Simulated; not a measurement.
**AgAuSe2 (NaFeO2 type): one cell, many starting occupations (series 2)**

DFT+U has many self-consistent solutions. How far apart do the states of AgAuSe2 (NaFeO2 type) lie when only the starting occupations change? Cell and atoms stay fixed. The start comes from a prototype table, not from a measured structure.

Program: an electronic-structure code. Level of theory: DFT PBE+U (U_eff = 1 eV on Au d), plane waves, PAW, no spin–orbit coupling unless a run says so. These are calculated values, not measurements.

## Step 1: Starting point

The structure is trigonal, space group R-3m (No. 166). The conventional cell has a = 4.126 Å, b = 4.126 Å, c = 22.466 Å, α = 90.00°, β = 90.00°, γ = 120.00°. Ag (site symmetry -3m) is surrounded by 6 Se at 3.27 Å. Au (site symmetry -3m) has 6 Se at 2.81 Å in its first shell of neighbours. Se (site symmetry 3m) has 3 Au at 2.81 Å and 3 Ag at 3.27 Å in its first shell of neighbours.

Structure file:

```xyz
4
Lattice="2.0628 1.1909 7.4886 -2.0628 1.1909 7.4886 0.0000 -2.3819 7.4886" Properties=species:S:1:pos:R:3 pbc="T T T"
Ag    0.0000    0.0000   11.2329
Au    0.0000    0.0000    0.0000
Se    0.0000    0.0000    5.9917
Se    0.0000    0.0000   16.4742
```

Magnetic order typed: ferromagnetic.

The runs: random orbitals: single harmonics, second filling; random orbitals: fully mixed, first filling; random orbitals: single harmonics, first filling; random orbitals: fully mixed, one electron more; random orbitals: drawn by pairs, first filling.

An earlier series on this cell reached its lowest free state from «from atoms, symmetry kept, no search», perhaps among other starts (it ended with site moments under 0.05 μB).

## Step 2: Random orbitals: single harmonics, second filling

input.yaml

```yaml
crystal:
  lattice:
    - [2.06276648, 1.19093878, 7.48862946]
    - [-2.06276648, 1.19093878, 7.48862946]
    - [0.0, -2.38187756, 7.48862946]
  atoms:
    - { symbol: Ag, position: [0.5, 0.5, 0.5] }
    - { symbol: Au, position: [0.0, 0.0, 0.0], spin: 0.3 }
    - { symbol: Se, position: [0.2667, 0.2667, 0.2667] }
    - { symbol: Se, position: [0.7333, 0.7333, 0.7333] }
basis:
  ecutwfc: 420
  ecutrho_ratio: 4
kpoints:
  mp_grid: { grid: [5, 5, 5] }
hamiltonian:
  xc: pbe
  hubbard:
    sites:
      - { site: 1, l: d, u_eff: 1.0, starting_ns: [{ spin: up, occupation_matrix: s1up }, { spin: down, occupation_matrix: s1down }] }
    occupation_matrices:
      s1up:
        matrix:
          - [0.97, 0.0, 0.0, 0.0, 0.0]
          - [0.0, 0.02, 0.0, 0.0, 0.0]
          - [0.0, 0.0, 0.97, 0.0, 0.0]
          - [0.0, 0.0, 0.0, 0.97, 0.0]
          - [0.0, 0.0, 0.0, 0.0, 0.97]
      s1down:
        matrix:
          - [0.97, 0.0, 0.0, 0.0, 0.0]
          - [0.0, 0.97, 0.0, 0.0, 0.0]
          - [0.0, 0.0, 0.02, 0.0, 0.0]
          - [0.0, 0.0, 0.0, 0.97, 0.0]
          - [0.0, 0.0, 0.0, 0.0, 0.97]
    ns_hold: until_converged
scf:
  occupations: { method: gaussian, width: 0.05 }
  lower_state_search: "off"
  max_iter: 150
output:
  forces: true
  stress: true
  eigenvalues: true
  populations: true
  hubbard: { sites: [{ site: 1, l: d }] }
magnetization:
  spin_polarized: true
```

The typed matrices put 0.97 on the chosen orbitals and 0.02 on the others, and are held until the SCF converges, then released.

The run is started by

```console
dft run input.yaml --threads 2 --pin off --max-ram 3072MiB --backend cpu --events-out ev --progress --plain --runs-dir out
```

Standard output, shortened:

```text
Warning: crystal.symmetry: narrowed to the stabiliser of the occupation matrices — unitary ops 12 → 4; lowered by the specified shell (site 1, l: d); largest admitted image defect 4.4e-16, smallest excluded 7.1e-1 — at a splitting's scale: the group the occupation matrices' own texture admits
Warning: RAYON_NUM_THREADS=2 ignored (pool sized by the plan → 2); use --threads N
[...]
Ag: projections on atomic orbitals take those of the free atom [Ar 3d10] 4s2 4p6 4d10 5s1, of charge +0.00 (hamiltonian.pseudopotentials.projection_atoms); the dataset's partial waves leave at most 1.2e-5 of an orbital's norm unspanned inside its sphere
Au: projections on atomic orbitals take those of the free atom [Kr 4d10 4f14] 5s2 5p6 5d10 6s1, of charge +0.00 (hamiltonian.pseudopotentials.projection_atoms); the dataset's partial waves leave at most 9.9e-5 of an orbital's norm unspanned inside its sphere
Se: projections on atomic orbitals take those of the free atom [Ar] 3d10 4s2 4p4, of charge +0.00 (hamiltonian.pseudopotentials.projection_atoms); the dataset's partial waves leave at most 2.3e-6 of an orbital's norm unspanned inside its sphere
[...]
Pseudopotentials: kind: paw
Pseudopotential: Ag, paw, valence charge 19, recommended cutoff 420 eV (normal), Ag.paw
Pseudopotential: Au, paw, valence charge 19, recommended cutoff 420 eV (normal), Au.paw
Pseudopotential: Se, paw, valence charge 16, recommended cutoff 420 eV (normal), Se.paw
Functional definition: PBE
[...]
Crystal: 4 atoms, lattice volume = 110.381 Å³
Basis set: ecut = 420 eV, 2143 PW (Γ), FFT grids on a1−a3, a2−a3, a3, exchange–correlation on 60×60×108 points (8 copies of the dense FFT grid, shifted against one another)
Bands: 43, of which v1, the nominal top of the filled ones, is band 35 counted from 1 (34 counted from 0)
Symmetry: 4 space group operations
k-points: 39 of 125
[...]
WARN: the starting moments were not kept: the SCF closed with an absolute magnetisation of 8.8e-6 μB, where they sum to 0.3 μB in size (1 site). That is at most 0.1 of that sum. Measured as dr2_m measures the in/out step, that magnetisation stands 6.5e-12 eV from none, at or under the [...]
WARN: hamiltonian.hubbard: on 2 of 2 specified blocks the occupation matrix of this SCF's result fails the test of the specified filling. At site 1 ↑ (sites count from 0 in the list of atoms of the cell that this SCF solves) the least filled combination of the orbitals specified full has [...]
Free energy (F): -31676.798830 eV
[...]
E sigma→0 (E₀):  -31676.797394 eV
Entropy (-TS):   -0.002871 eV (-0.718 meV/atom)
Fermi energy:    7.886456 eV
[...]
--- Specified on-site occupations, and those of the state reported ---
  electrons in the specified blocks: 7.8000 specified, 9.5733 found
  site 1 (l=d) ↑: largest change of an orbital's occupation 0.9187; electrons 3.9000 specified, 4.7866 found; spectral distance 0.8862
  site 1 (l=d) ↓: largest change of an orbital's occupation 0.9187; electrons 3.9000 specified, 4.7866 found; spectral distance 0.8862
--- Forces (eV/Å), atoms counted from 1 ---
  atom   1  Ag     0.00000000     0.00000000     0.00000000
  atom   2  Au     0.00000000     0.00000000     0.00000000
  atom   3  Se     0.00000000    -0.00000001     0.06852376
  atom   4  Se     0.00000000     0.00000001    -0.06852376
[...]
--- Stress (GPa, compression-positive) ---
       -8.702120       0.000000       0.000000
        0.000000      -8.702119       0.000003
        0.000000       0.000003      -9.436910
  P = ⅓ Tr σ = -8.9470 GPa (-89.470 kbar)
--- Band table (eV; the first three rows and the last of 78) ---
[...]
Occupation matrices written to <dir>
--- Löwdin populations: 4 sites ---
  site symbol       q [e]    m [muB]
     0     Ag     18.5752    -0.0000
     1     Au     18.3956     0.0000
     2     Se     16.4113     0.0000
     3     Se     16.4113     0.0000
  spilling = 0.002952 (of n_electrons = 70.000000)
--- Occupation matrices: 1 shell (run DFT+U table (all-electron-ortho-atomic); ε = 8.31e-4) ---
  Au1 d_5D: site group D3d (-3m)
  Au1 d_5D up     Tr n = 4.7866  λ = 0.903 0.903 0.994 0.994 0.994  [2× xz 0.31 (Eg 1.00) Eg(1.00) | 3× z2 0.33 (T2g 1.00) Eg(0.67)]
  Au1 d_5D dn     Tr n = 4.7866  λ = 0.903 0.903 0.994 0.994 0.994  [2× yz 0.31 (Eg 1.00) Eg(1.00) | 3× z2 0.33 (T2g 1.00) Eg(0.67)]
  specified occupation → Au1 d_5D up: matrix, ‖Δ‖_F = 0.9219, Tr Δ = -0.8866, displaced = 0.5231, d_λ = 0.8862; orbital distance = 0.9346
  specified occupation → Au1 d_5D dn: matrix, ‖Δ‖_F = 0.9219, Tr Δ = -0.8866, displaced = 0.5231, d_λ = 0.8862; orbital distance = 0.9346
  Tr n, λ and their labels are of the run-group-symmetrised matrices; stabiliser: 24 of 24 elements of G0×{1,Θ} (closed), max defect 1.8e-6 at τ = 1.8e-4
```

Wall time 28 s (2 threads of Arm Neoverse V2, shared host); peak memory 0.69 GiB.

Result: no gap, pressure -8.9 GPa, no moment over 0.05 μB in any sphere, largest force component 0.07 eV/Å, 4 symmetry operations imposed. The program reports that the typed filling wasn't kept.

The shells' filling, with natural orbitals sorted by occupation:

```
         shell  channel  electrons  over 0.8  0.2 to 0.8  under 0.2
Au 5d (atom 2)       up       4.79         5           0          0
Au 5d (atom 2)     down       4.79         5           0          0
```

## Step 3: Random orbitals: fully mixed, first filling

input.yaml: that of step 2 with these lines changed.

```diff
@@ -7,3 +7,3 @@
     - { symbol: Ag, position: [0.5, 0.5, 0.5] }
-    - { symbol: Au, position: [0.0, 0.0, 0.0], spin: 0.3 }
+    - { symbol: Au, position: [0.0, 0.0, 0.0], spin: 2.0 }
     - { symbol: Se, position: [0.2667, 0.2667, 0.2667] }
@@ -24,3 +24,3 @@
           - [0.97, 0.0, 0.0, 0.0, 0.0]
-          - [0.0, 0.02, 0.0, 0.0, 0.0]
+          - [0.0, 0.97, 0.0, 0.0, 0.0]
           - [0.0, 0.0, 0.97, 0.0, 0.0]
@@ -30,7 +30,7 @@
         matrix:
-          - [0.97, 0.0, 0.0, 0.0, 0.0]
-          - [0.0, 0.97, 0.0, 0.0, 0.0]
-          - [0.0, 0.0, 0.02, 0.0, 0.0]
-          - [0.0, 0.0, 0.0, 0.97, 0.0]
-          - [0.0, 0.0, 0.0, 0.0, 0.97]
+          - [0.71594, -0.11088, 0.23687, -0.1558, 0.29007]
+          - [-0.11088, 0.91004, 0.1098, -0.15527, 0.07005]
+          - [0.23687, 0.1098, 0.7456, 0.19371, -0.23904]
+          - [-0.1558, -0.15527, 0.19371, 0.21598, -0.24873]
+          - [0.29007, 0.07005, -0.23904, -0.24873, 0.36244]
     ns_hold: until_converged
```

The typed matrices put 0.97 on the chosen orbitals and 0.02 on the others, and are held until the SCF converges, then released.

The run is started by

```console
dft run input.yaml --threads 2 --pin off --max-ram 3072MiB --backend cpu --events-out ev --progress --plain --runs-dir out
```

Standard output, shortened:

```text
Warning: crystal.symmetry: narrowed to the stabiliser of the occupation matrices — unitary ops 12 → 2; lowered by the specified shell (site 1, l: d); largest admitted image defect 4.4e-16, smallest excluded 2.6e-1 — at a splitting's scale: the group the occupation matrices' own texture admits
Warning: RAYON_NUM_THREADS=2 ignored (pool sized by the plan → 2); use --threads N
[...]
Ag: projections on atomic orbitals take those of the free atom [Ar 3d10] 4s2 4p6 4d10 5s1, of charge +0.00 (hamiltonian.pseudopotentials.projection_atoms); the dataset's partial waves leave at most 1.2e-5 of an orbital's norm unspanned inside its sphere
Au: projections on atomic orbitals take those of the free atom [Kr 4d10 4f14] 5s2 5p6 5d10 6s1, of charge +0.00 (hamiltonian.pseudopotentials.projection_atoms); the dataset's partial waves leave at most 9.9e-5 of an orbital's norm unspanned inside its sphere
Se: projections on atomic orbitals take those of the free atom [Ar] 3d10 4s2 4p4, of charge +0.00 (hamiltonian.pseudopotentials.projection_atoms); the dataset's partial waves leave at most 2.3e-6 of an orbital's norm unspanned inside its sphere
[...]
[... 2 set-up lines as earlier in the session ...]
[...]
WARN: the starting moments were not kept: the SCF closed with an absolute magnetisation of 7.1e-6 μB, where they sum to 2 μB in size (1 site). That is at most 0.1 of that sum. Measured as dr2_m measures the in/out step, that magnetisation stands 4.1e-12 eV from none, at or under the [...]
WARN: hamiltonian.hubbard: on 1 of 2 specified blocks the occupation matrix of this SCF's result fails the test of the specified filling. At site 1 ↓ (sites count from 0 in the list of atoms of the cell that this SCF solves) the least filled combination of the orbitals specified full has [...]
  atom   3  Se     0.00000057     0.00000023     0.06852563
  atom   4  Se    -0.00000057    -0.00000023    -0.06852563
[...]
--- Stress (GPa, compression-positive) ---
       -8.702118      -0.000002      -0.000001
       -0.000002      -8.702117      -0.000000
       -0.000001      -0.000000      -9.436895
  P = ⅓ Tr σ = -8.9470 GPa (-89.470 kbar)
--- Band table (eV; the first three rows and the last of 126) ---
[...]
Occupation matrices written to <dir>
--- Löwdin populations: 4 sites ---
  site symbol       q [e]    m [muB]
     0     Ag     18.5752     0.0000
     1     Au     18.3956     0.0000
     2     Se     16.4113     0.0000
     3     Se     16.4113     0.0000
  spilling = 0.002952 (of n_electrons = 70.000000)
--- Occupation matrices: 1 shell (run DFT+U table (all-electron-ortho-atomic); ε = 1.41e-4) ---
  Au1 d_5D: site group D3d (-3m)
  Au1 d_5D up     Tr n = 4.7866  λ = 0.903 0.903 0.994 0.994 0.994  [2× xz 0.31 (Eg 1.00) Eg(1.00) | 2× xy 0.31 (T2g 1.00) Eg(1.00) | z2 1.00 (T2g 1.00) A1g(1.00)]
  Au1 d_5D dn     Tr n = 4.7866  λ = 0.903 0.903 0.994 0.994 0.994  [2× yz 0.31 (Eg 1.00) Eg(1.00) | 2× x2-y2 0.31 (T2g 1.00) Eg(1.00) | z2 1.00 (T2g 1.00) A1g(1.00)]
  specified occupation → Au1 d_5D up: matrix, ‖Δ‖_F = 0.1038, Tr Δ = +0.0634, displaced = 0.1030, d_λ = 0.1038; orbital distance = 0.0000
  specified occupation → Au1 d_5D dn: matrix, ‖Δ‖_F = 1.3170, Tr Δ = -1.8366, displaced = 0.9661, d_λ = 1.2490; orbital distance = 1.4203
  Tr n, λ and their labels are of the run-group-symmetrised matrices; stabiliser: 24 of 24 elements of G0×{1,Θ} (closed), max defect 1.2e-6 at τ = 3.0e-5
```

Run time: 43 s. Hardware: 2 threads of Arm Neoverse V2, shared host; peak memory 0.83 GiB.

It ends with no gap, pressure -8.9 GPa, no moment over 0.05 μB in any sphere, largest force component 0.07 eV/Å, 2 symmetry operations imposed. The program reports that the typed filling wasn't kept.

The shells' filling, with natural orbitals sorted by occupation:

```
         shell  channel  electrons  over 0.8  0.2 to 0.8  under 0.2
Au 5d (atom 2)       up       4.79         5           0          0
Au 5d (atom 2)     down       4.79         5           0          0
```

## Step 4: Random orbitals: single harmonics, first filling

input.yaml: that of step 3 with these lines changed.

```diff
@@ -30,8 +30,8 @@
         matrix:
-          - [0.71594, -0.11088, 0.23687, -0.1558, 0.29007]
-          - [-0.11088, 0.91004, 0.1098, -0.15527, 0.07005]
-          - [0.23687, 0.1098, 0.7456, 0.19371, -0.23904]
-          - [-0.1558, -0.15527, 0.19371, 0.21598, -0.24873]
-          - [0.29007, 0.07005, -0.23904, -0.24873, 0.36244]
-    ns_hold: until_converged
+          - [0.02, 0.0, 0.0, 0.0, 0.0]
+          - [0.0, 0.97, 0.0, 0.0, 0.0]
+          - [0.0, 0.0, 0.02, 0.0, 0.0]
+          - [0.0, 0.0, 0.0, 0.97, 0.0]
+          - [0.0, 0.0, 0.0, 0.0, 0.97]
+    ns_hold: { iters: 12 }
 scf:
```

The typed matrices put 0.97 on the chosen orbitals and 0.02 on the others, and are held for 12 cycles.

The run is started by

```console
dft run input.yaml --threads 2 --pin off --max-ram 3072MiB --backend cpu --events-out ev --progress --plain --runs-dir out
```

Standard output, shortened:

```text
Warning: crystal.symmetry: narrowed to the stabiliser of the occupation matrices — unitary ops 12 → 4; lowered by the specified shell (site 1, l: d); largest admitted image defect 4.4e-16, smallest excluded 7.1e-1 — at a splitting's scale: the group the occupation matrices' own texture admits
Warning: RAYON_NUM_THREADS=2 ignored (pool sized by the plan → 2); use --threads N
[...]
Ag: projections on atomic orbitals take those of the free atom [Ar 3d10] 4s2 4p6 4d10 5s1, of charge +0.00 (hamiltonian.pseudopotentials.projection_atoms); the dataset's partial waves leave at most 1.2e-5 of an orbital's norm unspanned inside its sphere
Au: projections on atomic orbitals take those of the free atom [Kr 4d10 4f14] 5s2 5p6 5d10 6s1, of charge +0.00 (hamiltonian.pseudopotentials.projection_atoms); the dataset's partial waves leave at most 9.9e-5 of an orbital's norm unspanned inside its sphere
Se: projections on atomic orbitals take those of the free atom [Ar] 3d10 4s2 4p4, of charge +0.00 (hamiltonian.pseudopotentials.projection_atoms); the dataset's partial waves leave at most 2.3e-6 of an orbital's norm unspanned inside its sphere
[...]
[... 2 set-up lines as earlier in the session ...]
[...]
WARN: the starting moments were not kept: the SCF closed with an absolute magnetisation of 6.8e-6 μB, where they sum to 2 μB in size (1 site). That is at most 0.1 of that sum. Measured as dr2_m measures the in/out step, that magnetisation stands 4.4e-12 eV from none, at or under the [...]
WARN: hamiltonian.hubbard: on 1 of 2 specified blocks the occupation matrix of this SCF's result fails the test of the specified filling. At site 1 ↓ (sites count from 0 in the list of atoms of the cell that this SCF solves) the least filled combination of the orbitals specified full has [...]
  atom   3  Se     0.00000000     0.00000026     0.06852808
  atom   4  Se     0.00000000    -0.00000026    -0.06852808
[...]
--- Stress (GPa, compression-positive) ---
       -8.702115       0.000000       0.000000
        0.000000      -8.702110      -0.000001
        0.000000      -0.000001      -9.436889
  P = ⅓ Tr σ = -8.9470 GPa (-89.470 kbar)
--- Band table (eV; the first three rows and the last of 78) ---
[...]
Occupation matrices written to <dir>
--- Löwdin populations: 4 sites ---
  site symbol       q [e]    m [muB]
     0     Ag     18.5752    -0.0000
     1     Au     18.3956     0.0000
     2     Se     16.4113     0.0000
     3     Se     16.4113     0.0000
  spilling = 0.002952 (of n_electrons = 70.000000)
--- Occupation matrices: 1 shell (run DFT+U table (all-electron-ortho-atomic); ε = 6.42e-5) ---
  Au1 d_5D: site group D3d (-3m)
  Au1 d_5D up     Tr n = 4.7866  λ = 0.903 0.903 0.994 0.994 0.994  [2× xz 0.31 (Eg 1.00) Eg(1.00) | 2× xy 0.31 (T2g 1.00) Eg(1.00) | z2 1.00 (T2g 1.00) A1g(1.00)]
  Au1 d_5D dn     Tr n = 4.7866  λ = 0.903 0.903 0.994 0.994 0.994  [2× yz 0.31 (Eg 1.00) Eg(1.00) | 2× x2-y2 0.31 (T2g 1.00) Eg(1.00) | z2 1.00 (T2g 1.00) A1g(1.00)]
  specified occupation → Au1 d_5D up: matrix, ‖Δ‖_F = 0.1038, Tr Δ = +0.0634, displaced = 0.1030, d_λ = 0.1038; orbital distance = 0.0000
  specified occupation → Au1 d_5D dn: matrix, ‖Δ‖_F = 1.3409, Tr Δ = -1.8366, displaced = 0.9981, d_λ = 1.2490; orbital distance = 1.6574
  Tr n, λ and their labels are of the run-group-symmetrised matrices; stabiliser: 24 of 24 elements of G0×{1,Θ} (closed), max defect 8.6e-7 at τ = 1.4e-5
```

Run time: 23 s. Hardware: 2 threads of Arm Neoverse V2, shared host; peak memory 0.68 GiB.

End state: no gap, pressure -8.9 GPa, no moment over 0.05 μB in any sphere, largest force component 0.07 eV/Å, 4 symmetry operations imposed. The program reports that the typed filling wasn't kept.

The shells' filling, with natural orbitals sorted by occupation:

```
         shell  channel  electrons  over 0.8  0.2 to 0.8  under 0.2
Au 5d (atom 2)       up       4.79         5           0          0
Au 5d (atom 2)     down       4.79         5           0          0
```

[end of part 1 of 2]
